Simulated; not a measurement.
# The Eu atom: HSE06 and PBE0 beside PBE

How do the levels and moments change when part of the exchange is made exact, and what does it cost? PBE is run first for comparison.

Program: the unnamed code. Level of theory: DFT, plane waves (420 eV) with PBE-made PAW files, scalar-relativistic; functionals as named at each step. These are calculated values, not measurements.

### 1 The system in its box

A box of 14.0 × 14.4 × 14.8 Å, with unequal sides, keeps the periodic images far apart.

As a file:

```
Eu
1.0
    14.00000    0.00000    0.00000
     0.00000   14.40000    0.00000
     0.00000    0.00000   14.80000
Eu
1
Cartesian
  7.0000 7.2000 7.4000
```

### 2 PBE single point

The run with PBE.

Contents of input.yaml:

```yaml
crystal:
  lattice:
    - [14.0, 0.0, 0.0]
    - [0.0, 14.4, 0.0]
    - [0.0, 0.0, 14.8]
  atoms:
    - { symbol: Eu, position: [0.5, 0.5, 0.5], spin: 7.0 }
  symmetry: { detect: false, time_reversal: true }
hamiltonian:
  xc: pbe
  pseudopotentials:
    kind: paw
    paw:
      Eu: "pseudopotentials/Eu.paw"
basis:
  ecutwfc: 420
  fft_grid_basis: typed
kpoints:
  mp_grid: { grid: [1, 1, 1], shift: [0, 0, 0] }
magnetization:
  spin_polarized: true
scf:
  occupations: { method: fermi_dirac, width: 0.01 }
```

Launch:

```
$ dft run input.yaml --threads 4 --pin off --max-ram 10240MiB --backend cpu --events-out ev --progress --plain --runs-dir out
```

The log of the run, cut to the lines that bear on the results:

```text
Warning: RAYON_NUM_THREADS=4 ignored (pool sized by the plan → 4); use --threads N
[...]
Pseudopotentials: kind: paw
Pseudopotential: Eu, paw, valence charge 17, recommended cutoff 420 eV (normal), <dir>
Functional definition: PBE
[...]
Crystal: 1 atoms, lattice volume = 2983.680 Å³
Basis set: ecut = 420 eV, 58327 PW (Γ)
Bands: 16, of which v1, the nominal top of the filled ones, is band 9 counted from 1 (8 counted from 0)
Symmetry: 1 space group operations
k-points: 1
[...]
Starting moments: Σ|m| = 7 μB on 1 of 1 site
[...]
SCF iter   1: F=—  HF=-8761.747566 eV  |F-HF|=—  |Δ(HF+E_count)|=         —  Δρ=9.76e-3 (↑9.76e-3 ↓2.06e-3)  dr2=1.51e0  dr2_m=8.98e-1  M=7.000 μB ∫|m|=7.042 μB  β_m=0.30  ethr=3.10e-3  ⟨swp⟩=5.0  Hψ=363  notcnv=0
[...]
spin=Collinear: Resta preconditioning applied to the charge; magnetization (m = ρ↑ − ρ↓) channel mixes plain (no charge-response kernel on spin).
[...]
SCF iter  12: F=-8764.542152 eV  HF=-8764.542152 eV  |F-HF|=9.05e-9  |Δ(HF+E_count)|=   6.57e-8  Δρ=1.91e-7 (↑1.91e-7 ↓1.89e-7)  dr2=4.85e-10  dr2_m=8.86e-10  M=7.000 μB ∫|m|=7.064 μB  ethr=1.90e-10  ⟨swp⟩=1.0  Hψ=107  notcnv=0
[...]
iteration 12: the least curvature of the free energy that was read at this close is 0.421 (0.486 in the run's own bands): not negative
SCF converged after 12 iterations
Magnetization: 7.0000 μB (12.0000 up, 5.0000 down)
Absolute magnetization: 7.0640 μB (∫|ρ↑−ρ↓|, with the PAW one-centre terms)
Spin contamination: 0.0072 ħ² per cell (⟨S²⟩ above its minimum at these occupations)
Per-site moments (μB) at R_I (Å): [(7.000355129072671, 5.775)]
Free energy (F): -8764.542152 eV
[...]
E sigma→0 (E₀):  -8764.542152 eV
Fermi energy:    -2.430572 eV
[...]
--- Band table (eV) ---
  k-point 0 ↑: bands = ["-45.5480", "-24.3439", "-24.3439", "-24.3439", "-3.9166", "-3.9166", "-3.9166", "-3.9166", "-3.9166", "-3.9165", "-3.9165", "-3.5157", "-1.5932", "-1.5930", "-1.5921", "-1.5920", "-1.5919", "-1.0228", "-1.0203", "-1.0172"]
[...]
```

Wall time 16 s (4 threads of Arm Neoverse V1, shared host); peak memory 1.6 GiB.

### 3 HSE06 single point

The run with HSE06.

Edit input.yaml of step 2 so:

```diff
@@ -9,3 +9,3 @@
 hamiltonian:
-  xc: pbe
+  xc: hse06
   pseudopotentials:
@@ -23 +23,6 @@
   occupations: { method: fermi_dirac, width: 0.01 }
+output:
+  write_density: true
+  write_potential: true
+  elf: true
+  volumetric_format: npy
```

Launch:

```
$ dft run input.yaml --threads 4 --pin off --max-ram 10240MiB --backend cpu --events-out ev --progress --plain --runs-dir out
```

The log of the run:

```text
Warning: RAYON_NUM_THREADS=4 ignored (pool sized by the plan → 4); use --threads N
Engine: dft, aarch64-unknown-linux-gnu
Pseudopotentials: kind: paw
Pseudopotential: Eu, paw, valence charge 17, recommended cutoff 420 eV (normal), <dir>
Functional definition: HSE06
  parameter a = 0.25
  parameter omega = 0.11/bohr
  exchange = pbe_x - a*pbe_x_sr(omega) + a*exact_x_sr(omega)
  correlation = pbe_c
Crystal: 1 atoms, lattice volume = 2983.680 Å³
Basis set: ecut = 420 eV, 58327 PW (Γ)
Bands: 16, of which v1, the nominal top of the filled ones, is band 9 counted from 1 (8 counted from 0)
Symmetry: 1 space group operations
k-points: 1
Non-local potential: Eu, projectors of the file, l = 0: 3, l = 1: 2, l = 2: 2, l = 3: 3
PAW form: soft (Blöchl's): semilocal exchange-correlation on the pseudo side does not see the compensation charge
PAW frozen core: Eu, regenerated for the run's functional, and the local potential with it (the file was generated under x = pbe(κ = 0.804, μ = 0.2195149727645171), c = pbe(β = 0.06672455060314922))
PAW one-centre angular grid: Eu, 590 points (default); XC on 96 Gauss nodes
Initial density: superposition of atomic densities (neutral atoms: chi_scale 0, normalization atom)
Starting moments: Σ|m| = 7 μB on 1 of 1 site
Initial wavefunctions: pseudopotential atomic-orbital guess
Functional: x = pbe(κ = 0.804, μ = 0.2195149727645171), c = pbe(β = 0.06672455060314922), warm-up for x = pbe(κ = 0.804, μ = 0.2195149727645171) + 0.25 (exact − pbe) at short range (hse, ω = 0.20786987370883472 Å⁻¹), c = pbe(β = 0.06672455060314922); HSE06 as pw.x's `hse` composes it (authors' and Libxc's form: `xc: wpbeh`)
SCF iter   1: F=—  HF=-8764.637457 eV  |F-HF|=—  |Δ(HF+E_count)|=         —  Δρ=3.83e-2 (↑3.83e-2 ↓1.31e-2)  dr2=5.54e1  dr2_m=9.23e0  M=5.000 μB ∫|m|=5.000 μB  β_m=0.30  ethr=1.00e-1  ⟨swp⟩=2.0  Hψ=66  notcnv=0
preconditioner: auto → none  [insulator: Δε(μ)=3.110 eV  Ē_g=4.459 eV  σ=0.010 eV  W_gap=0.71  n_scr=80 (ndim 8)  ℏωp=2.0 eV  f_vac=0.890  D(μ)=142.85/eV (n_scr^D=1280)]
SCF iter   2: F=—  HF=-8814.554370 eV  |F-HF|=—  |Δ(HF+E_count)|=    4.99e1  Δρ=9.50e-2 (↑9.50e-2 ↓3.16e-2)  dr2=5.50e2  dr2_m=2.90e1  M=3.000 μB ∫|m|=3.222 μB  β_m=0.30  ethr=1.00e-1  ⟨swp⟩=11.0  Hψ=190  notcnv=0  defer=1
SCF iter   3: F=—  HF=-8746.090478 eV  |F-HF|=—  |Δ(HF+E_count)|=    6.85e1  Δρ=7.80e-2 (↑7.80e-2 ↓3.54e-2)  dr2=3.04e2  dr2_m=1.42e1  M=1.000 μB ∫|m|=1.906 μB  β_m=0.30  ethr=1.00e-1  ⟨swp⟩=3.5  Hψ=89  notcnv=0
SCF iter   4: F=—  HF=-8752.402437 eV  |F-HF|=—  |Δ(HF+E_count)|=    6.31e0  Δρ=3.92e-2 (↑2.77e-2 ↓3.92e-2)  dr2=5.47e0  dr2_m=3.03e1  M=7.000 μB ∫|m|=7.008 μB  β_m=1.00  ethr=1.00e-1  ⟨swp⟩=5.0  Hψ=81  notcnv=0
SCF iter   5: F=—  HF=-8752.900467 eV  |F-HF|=—  |Δ(HF+E_count)|=   4.98e-1  Δρ=1.51e-2 (↑1.51e-2 ↓1.01e-2)  dr2=1.46e1  dr2_m=5.29e-1  M=7.000 μB ∫|m|=7.014 μB  β_m=1.00  ethr=3.22e-2  ⟨swp⟩=4.5  Hψ=104  notcnv=0  defer=6
SCF iter   6: F=—  HF=-8761.381053 eV  |F-HF|=—  |Δ(HF+E_count)|=    8.48e0  Δρ=2.02e-2 (↑2.02e-2 ↓4.56e-3)  dr2=1.43e1  dr2_m=2.19e0  M=7.000 μB ∫|m|=7.002 μB  β_m=1.00  ethr=3.22e-2  ⟨swp⟩=5.0  Hψ=90  notcnv=0
SCF iter   7: F=—  HF=-8763.223945 eV  |F-HF|=—  |Δ(HF+E_count)|=    1.84e0  Δρ=1.87e-2 (↑1.87e-2 ↓1.16e-2)  dr2=1.14e0  dr2_m=6.24e0  M=7.000 μB ∫|m|=7.076 μB  β_m=1.00  ethr=3.22e-2  ⟨swp⟩=4.5  Hψ=74  notcnv=0  defer=1
SCF iter   8: F=—  HF=-8762.849152 eV  |F-HF|=—  |Δ(HF+E_count)|=   3.75e-1  Δρ=7.62e-3 (↑7.62e-3 ↓7.34e-4)  dr2=1.18e0  dr2_m=3.96e-1  M=7.000 μB ∫|m|=7.082 μB  β_m=0.30  ethr=6.68e-3  ⟨swp⟩=2.5  Hψ=67  notcnv=0
Mixer restart at iter 8: flushing history
spin-set hold released at iteration 8 (site moments contracting): the magnetisation degrees of freedom join the quasi-Newton model from the next iteration; the mixer history was flushed
SCF iter   9: F=—  HF=-8763.394872 eV  |F-HF|=—  |Δ(HF+E_count)|=   5.46e-1  Δρ=3.34e-3 (↑3.34e-3 ↓4.65e-4)  dr2=1.57e-1  dr2_m=8.41e-2  M=7.000 μB ∫|m|=7.079 μB  β_m=0.49  ethr=6.68e-3  ⟨swp⟩=4.5  Hψ=99  notcnv=0  defer=1
SCF iter  10: F=—  HF=-8764.480893 eV  |F-HF|=—  |Δ(HF+E_count)|=    1.09e0  Δρ=1.32e-3 (↑1.32e-3 ↓3.65e-4)  dr2=4.60e-2  dr2_m=7.93e-3  M=7.000 μB ∫|m|=7.070 μB  β_m=0.50  ethr=9.26e-4  ⟨swp⟩=9.5  Hψ=139  notcnv=0
iter 11 solved again at ethr=1.06e-5 eV; its pass at ethr=2.71e-4 eV (dr2=1.80e-3 eV) is discarded
SCF iter  11: F=—  HF=-8764.553687 eV  |F-HF|=—  |Δ(HF+E_count)|=   7.28e-2  Δρ=3.52e-4 (↑3.52e-4 ↓1.82e-4)  dr2=1.70e-3  dr2_m=1.86e-3  M=7.000 μB ∫|m|=7.064 μB  β_m=0.75  ethr=1.06e-5  ⟨swp⟩=4.0  Hψ=215  notcnv=0  defer=11
SCF iter  12: F=—  HF=-8764.554959 eV  |F-HF|=—  |Δ(HF+E_count)|=   1.27e-3  Δρ=1.73e-4 (↑1.73e-4 ↓6.30e-5)  dr2=2.08e-3  dr2_m=1.02e-4  M=7.000 μB ∫|m|=7.065 μB  β_m=0.60  ethr=1.00e-5  ⟨swp⟩=5.0  Hψ=137  notcnv=0  defer=11
SCF iter  13: F=—  HF=-8764.554373 eV  |F-HF|=—  |Δ(HF+E_count)|=   5.86e-4  Δρ=9.12e-5 (↑9.12e-5 ↓2.93e-5)  dr2=3.83e-4  dr2_m=3.21e-5  M=7.000 μB ∫|m|=7.064 μB  β_m=0.60  ethr=1.00e-5  ⟨swp⟩=4.5  Hψ=103  notcnv=0  defer=6
SCF iter  14: F=-8764.554331 eV  HF=-8764.554333 eV  |F-HF|=1.96e-6  |Δ(HF+E_count)|=   4.01e-5  Δρ=2.46e-5 (↑2.46e-5 ↓1.16e-5)  dr2=4.65e-6  dr2_m=8.66e-6  M=7.000 μB ∫|m|=7.064 μB  ethr=2.25e-6  ⟨swp⟩=5.5  Hψ=121  notcnv=0  defer=3
SCF 1 stopped early in 14 iterations: F = -8764.554331 eV  dr2 = 4.65e-6
Initial density: handed on by an earlier stage of this run
Starting moments: Σ|m| = 7 μB on 1 of 1 site; this step starts from the density that it was given
Initial wavefunctions: those handed on with the density
Functional: x = pbe(κ = 0.804, μ = 0.2195149727645171) + 0.25 (exact − pbe) at short range (hse, ω = 0.20786987370883472 Å⁻¹), c = pbe(β = 0.06672455060314922); HSE06 as pw.x's `hse` composes it (authors' and Libxc's form: `xc: wpbeh`)
Exchange kernel: α = 0.2500, screened, ω = 0.2079 Å⁻¹, Wigner–Seitz truncation, v(0) = 1021.6430 eV·Å³, q-mesh 1×1×1, nearest image of the exchange supercell L = 14.00 Å, pair-density grid 64×64×64, without the augmentation charges, whose exchange is taken in its separable form (sized by the pseudopotential files, 96×100×100 at the most)
Frozen-core exchange: fock
SCF iter   1: F=—  HF=-8767.151183 eV  |F-HF|=—  |Δ(HF+E_count)|=         —  Δρ=1.32e-3 (↑1.32e-3 ↓2.26e-4)  dr2=3.45e-2  dr2_m=1.53e-2  M=7.000 μB ∫|m|=7.068 μB  β_m=0.30  ethr=2.73e-7  ⟨swp⟩=16.0  Hψ=326  notcnv=2
preconditioner: auto → none  [insulator: Δε(μ)=2.307 eV  Ē_g=5.426 eV  σ=0.010 eV  W_gap=1.00  n_scr=80 (ndim 8)  ℏωp=2.0 eV  f_vac=0.884  D(μ)=0.00/eV (n_scr^D=0)]
SCF iter   2: F=—  HF=-8767.133517 eV  |F-HF|=—  |Δ(HF+E_count)|=   1.77e-2  Δρ=6.87e-4 (↑6.87e-4 ↓2.65e-4)  dr2=5.57e-3  dr2_m=5.65e-3  M=7.000 μB ∫|m|=7.065 μB  β_m=0.44  ethr=2.73e-7  ⟨swp⟩=8.5  Hψ=178  notcnv=0  defer=2
SCF iter   3: F=—  HF=-8767.132580 eV  |F-HF|=—  |Δ(HF+E_count)|=   9.38e-4  Δρ=1.98e-4 (↑1.98e-4 ↓1.75e-4)  dr2=3.04e-3  dr2_m=2.64e-5  M=7.000 μB ∫|m|=7.062 μB  β_m=0.54  ethr=2.73e-7  ⟨swp⟩=7.0  Hψ=170  notcnv=0  defer=2
SCF iter   4: F=—  HF=-8767.130775 eV  |F-HF|=—  |Δ(HF+E_count)|=   1.80e-3  Δρ=1.58e-4 (↑1.58e-4 ↓5.66e-5)  dr2=3.14e-4  dr2_m=2.89e-4  M=7.000 μB ∫|m|=7.063 μB  β_m=0.58  ethr=2.73e-7  ⟨swp⟩=6.5  Hψ=151  notcnv=0  defer=2
SCF iter   5: F=—  HF=-8767.130653 eV  |F-HF|=—  |Δ(HF+E_count)|=   1.22e-4  Δρ=5.40e-5 (↑5.40e-5 ↓2.26e-5)  dr2=3.15e-5  dr2_m=3.63e-5  M=7.000 μB ∫|m|=7.062 μB  β_m=0.66  ethr=2.73e-7  ⟨swp⟩=5.0  Hψ=92  notcnv=0  defer=2
SCF iter   6: F=—  HF=-8767.130642 eV  |F-HF|=—  |Δ(HF+E_count)|=   1.15e-5  Δρ=1.18e-5 (↑1.18e-5 ↓7.89e-6)  dr2=1.01e-6  dr2_m=2.26e-6  M=7.000 μB ∫|m|=7.062 μB  β_m=0.65  ethr=1.84e-7  ⟨swp⟩=4.0  Hψ=78  notcnv=0  defer=2
SCF iter   7: F=-8767.130642 eV  HF=-8767.130642 eV  |F-HF|=3.36e-8  |Δ(HF+E_count)|=   1.82e-7  Δρ=2.31e-6 (↑2.31e-6 ↓1.50e-6)  dr2=4.45e-8  dr2_m=8.49e-8  M=7.000 μB ∫|m|=7.062 μB  ethr=5.84e-9  ⟨swp⟩=5.0  Hψ=98  notcnv=0  defer=2
SCF 2 stopped early in 7 iterations: F = -8767.130642 eV  dr2 = 4.45e-8
hybrid outer 1: dexx = +8.686e-3 eV, tail = 2.88e-5 eV
Exchange kernel: α = 0.2500, screened, ω = 0.2079 Å⁻¹, Wigner–Seitz truncation, v(0) = 1021.6430 eV·Å³, q-mesh 1×1×1, nearest image of the exchange supercell L = 14.00 Å, pair-density grid 64×64×64, without the augmentation charges, whose exchange is taken in its separable form (sized by the pseudopotential files, 96×100×100 at the most)
Frozen-core exchange: fock
SCF iter   1: F=—  HF=-8767.130410 eV  |F-HF|=—  |Δ(HF+E_count)|=         —  Δρ=6.27e-6 (↑6.27e-6 ↓9.20e-7)  dr2=9.00e-7  dr2_m=2.33e-7  M=7.000 μB ∫|m|=7.062 μB  β_m=0.30  ethr=8.46e-7  ⟨swp⟩=9.0  Hψ=94  notcnv=0
preconditioner: auto → none  [insulator: Δε(μ)=2.359 eV  Ē_g=5.032 eV  σ=0.010 eV  W_gap=1.00  n_scr=80 (ndim 8)  ℏωp=2.0 eV  f_vac=0.881  D(μ)=0.00/eV (n_scr^D=0)]
SCF iter   2: F=—  HF=-8767.130411 eV  |F-HF|=—  |Δ(HF+E_count)|=   1.90e-6  Δρ=6.34e-6 (↑6.34e-6 ↓5.82e-7)  dr2=9.43e-7  dr2_m=2.69e-7  M=7.000 μB ∫|m|=7.062 μB  β_m=0.45  ethr=5.18e-9  ⟨swp⟩=4.0  Hψ=83  notcnv=0
iter 3 solved again at ethr=1.92e-10 eV; its pass at ethr=5.18e-9 eV (dr2=3.27e-8 eV) is discarded
SCF iter   3: F=—  HF=-8767.130411 eV  |F-HF|=—  |Δ(HF+E_count)|=   1.65e-8  Δρ=1.69e-6 (↑1.69e-6 ↓8.44e-7)  dr2=3.86e-8  dr2_m=3.47e-8  M=7.000 μB ∫|m|=7.062 μB  β_m=0.48  ethr=1.92e-10  ⟨swp⟩=9.0  Hψ=185  notcnv=0  defer=2
SCF iter   4: F=-8767.130411 eV  HF=-8767.130411 eV  |F-HF|=1.87e-8  |Δ(HF+E_count)|=   3.57e-9  Δρ=1.86e-6 (↑1.86e-6 ↓3.97e-7)  dr2=5.54e-8  dr2_m=3.07e-8  M=7.000 μB ∫|m|=7.062 μB  ethr=1.90e-10  ⟨swp⟩=5.0  Hψ=71  notcnv=0  defer=1
SCF 3 converged in 4 iterations: F = -8767.130411 eV  dr2 = 5.54e-8
hybrid outer 2: dexx = +5.739e-7 eV, tail = 2.81e-7 eV, Δε = 6.15e-3 eV (about 8.39e-4 eV left of the loop's levels)
WARN: The output density's exchange-correlation potential varies sharply where the density is thin. Do not read a vacuum level from v_tot or v_xc, or from such a field of the output density. On a cell that repeats whose density bears no net charge and no dipole along the vacuum's axis use v_es (v_loc + v_h of the components); under efield.dipole_correction with no amplitude use v_es + v_field, which holds any external_charges[].barrier, or the levels of the report's work_function block, which leave it out; under a non-zero efield.amplitude the vacuum is tilted and has no level; on a cell that repeats and bears such a dipole with no correction it is tilted too, and efield.dipole_correction with no amplitude gives each side of its ramp a level where efield: is served; in a cell that repeats whose density bears a net charge (total_charge, or a fill off its count) it is curved and has none; of a slab under crystal.periodic whose density bears no net charge use v_es, which has a level on each side, short of where the two are joined; of another it falls or rises all the way out and has none; of a slab beside external_charges read slab_vacuum_level instead, which it has where they leave it neutral. The grid or the basis barely resolves most such structure, and the values can differ between equally converged runs; as a rule a tighter scf.convergence.dr2_threshold does not remove it. Where the density itself ripples (under the LDA too) a higher basis.ecutwfc lessens it. The files hold the spikes' plane waves up to the density's cutoff. Files: v_tot_of_output_density and the like, and their columns of v_z.tsv (output.write_potential); v_xc_of_output_density and the like, and their columns of v_comp_z.tsv (output.write_potential_components). Measured: with its Gaussian average of σ = 0.25 Å subtracted twice, the exchange-correlation potential is over 0.1 eV at 18188 of the grid points where the equally averaged density (valence and model cores) is under 1e-3 e/Å³, and 5.79 eV at the most among them, at an averaged density of 1.0e-6 e/Å³. The input density's (outcome.potential() and, of a run that writes arrays, v_tot and v_xc) is over 0.1 eV, so measured, at 17992 points of its own thin density, 5.77 eV at the most. See output.write_potential in the manual, Limitations
this state was not tested for a lower state beside it, because the functional holds exact exchange (a hybrid, or Hartree-Fock), whose exchange loop this test does not read (fock_operator); the stability check (scf.self_checks: high) cannot read this state: a pseudopotential is PAW: the check reads norm-conserving sets alone
hybrid SCF converged: 2 outer / 11 inner (+14 warm-up), last move |dexx| = 5.74e-7 eV, tail = 2.81e-7 eV
Magnetization: 7.0000 μB (12.0000 up, 5.0000 down)
Absolute magnetization: 7.0621 μB (∫|ρ↑−ρ↓|, with the PAW one-centre terms)
Spin contamination: 0.0073 ħ² per cell (⟨S²⟩ above its minimum at these occupations)
Per-site moments (μB) at R_I (Å): [(7.000305619584957, 5.775)]
Free energy (F): -8767.130411 eV
Frozen-core exchange: fock
Harris-Foulkes:  -8767.130411 eV  (|F-HF|=1.87e-8)
Internal energy: -8767.130411 eV  (E = F + TS)
E sigma→0 (E₀):  -8767.130411 eV
Fermi energy:    -2.232273 eV
--- Per-component energies (eV) ---
  E_band       = -290.604683
  E_kinetic    = 334.268213
  E_local      = -4576.134251  (includes V_loc(G=0)·N_el)
  E_nonlocal   = 494.281648
  E_hartree    = 1958.305106
  E_xc         = -134.825426
  E_vxc        = -151.872937  (∫ρ·V_xc dr)
  E_exx        = -51.094960  (= α·E_x^exact, valence–valence)
  E_paw        = -6382.452701  (= ΣΔE_a)
  E_vpaw       = -205.577000  (= ΣTr[D̂ρ^β])
  E_aug_tail   = -0.000000  (compensation charges beyond the density's cutoff)
  E_ewald      = -409.763215
  E_core_change = 0.285175  (= ΣΔE_core)
  E_smearing   = -0.000000  (= −TS)
  E_closure    = 0.000000  (closes the sum)
  Σ components = -8767.130411   (vs F -8767.130411, Δ=0.00e0)
--- Band table (eV) ---
  k-point 0 ↑: bands = ["-48.2499", "-25.8450", "-25.8450", "-25.8450", "-6.1619", "-6.1619", "-6.1619", "-6.1618", "-6.1618", "-6.1618", "-6.1618", "-3.6339", "-1.0476", "-1.0469"]
  k-point 0 ↓: bands = ["-44.8437", "-23.2677", "-23.2677", "-23.2676", "-3.4059", "-0.8568", "-0.8532", "-0.8486", "-0.5124", "-0.5096", "-0.4949", "-0.4942", "-0.4937", "-0.0805"]
  guard bands above this table: 2 of the run's 16 bands. The solve was not asked for them (output.publish_guard_bands: true or output.eigenvalues: true publishes all)
```

Wall time 31 s (4 threads of Arm Neoverse V1, shared host); peak memory 2.7 GiB.

Density in a lattice plane of the grid's cell (edges 14.00 and 14.80 Å, at 0.500 of the third edge), which holds Eu. It is the smooth density of the valence electrons, not physical close to the nuclei.

Ten even steps from '0' (0.00 e/Å³) to '9' (16.11 e/Å³):
```
0000000000000000000000
0000000000000000000000
0000000000000000000000
0000000000000000000000
0000000000000000000000
0000000000000000000000
0000000000000000000000
0000000000000000000000
0000000000010000000000
0000000000292000000000
0000000000010000000000
0000000000000000000000
0000000000000000000000
0000000000000000000000
0000000000000000000000
0000000000000000000000
0000000000000000000000
0000000000000000000000
0000000000000000000000
0000000000000000000000
```
Columns run along the first of these edges and rows up along the second, over one cell in 22 and 20 even steps from the bottom left corner. Atoms in the plane (fractional): Eu at (0.50, 0.50).

Spin density (up less down) in a lattice plane of the grid's cell (edges 14.00 and 14.80 Å, at 0.500 of the third edge), which holds Eu.

Ten even steps from ' ' (0.00 e/Å³) to '@' (18.23 e/Å³):
```
                                            
                                            
                                            
                                            
                                            
                                            
                                            
                                            
                                            
                      @@                    
                                            
                                            
                                            
                                            
                                            
                                            
                                            
                                            
                                            
                                            
```
Columns run along the first of these edges and rows up along the second, over one cell in 22 and 20 even steps from the bottom left corner. Atoms in the plane (fractional): Eu at (0.50, 0.50).

(Continued in part 2 of 2.)
